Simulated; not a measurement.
# Ionising plutonium step by step, Pu⁷²⁺ to Pu⁹³⁺

An exercise on one series of results from a longer session: the logs are not shown, and one member is left open.

Method: scalar-relativistic Kohn-Sham, exchange-only LDA, spin-polarised, spherical densities, point nucleus; open shells are filled with parallel spins first. Code: a radial shooting solver on a logarithmic mesh, Libxc functionals.

### What is computed

| Property | Result |
| --- | --- |
| element | plutonium (Z = 94) |
| charges | 72 to 93 |
| first configuration | [Ar] 3d4 |
| last configuration | 1s1 |

Outer shells as boxes (Hund's rule):

Pu⁷²⁺
```
[Ar] core
3d [↑ ][↑ ][↑ ][↑ ][  ]
```

Pu⁹³⁺
```
1s [↑ ]
```

Set-up of the first run:

Input:

```text
Z 94
configuration [Ar] 3d4
relativity scalar-relativistic
functional lda,
spin polarised
nucleus point
c 137.035999084
```

Among the steps run: Pu⁷²⁺, [Ar] 3d4.

One table of the session follows, with a row left open; its other results are not shown here.

It belongs to the step «Pu⁷²⁺, [Ar] 3d4». Sizes of the orbitals, from the radial functions (bohr):

```
  level      <r>  outermost maximum (interpolated)  90 % within  nodes
  2p up  0.05167                            0.0400       0.0845      0
2p down  0.05162                            0.0400       0.0844      0
  3s up   0.1373                             0.129        0.201      2
3s down   0.1375                             0.129        0.201      2
  3p up        ?                                 ?            ?      ?
3p down   0.1402                             0.131        0.209      1
  3d up   0.1255                             0.106        0.192      0
3d down   0.1258                             0.106        0.192      0
```

Estimate the missing values for 3p up.

The run gave: <r>: 0.1400; outermost maximum (interpolated): 0.131; 90 % within: 0.208; nodes: 1. In the column «<r>» it lies between 3s down (0.1375) and 3p down (0.1402).

Limits of these values: Open shells are spherical and high-spin; term and fine-structure splittings are not resolved.

Cost: 22 timed runs behind this took 0.02 to 0.16 s of wall time each (median 0.1 s), on one thread (processor not recorded).
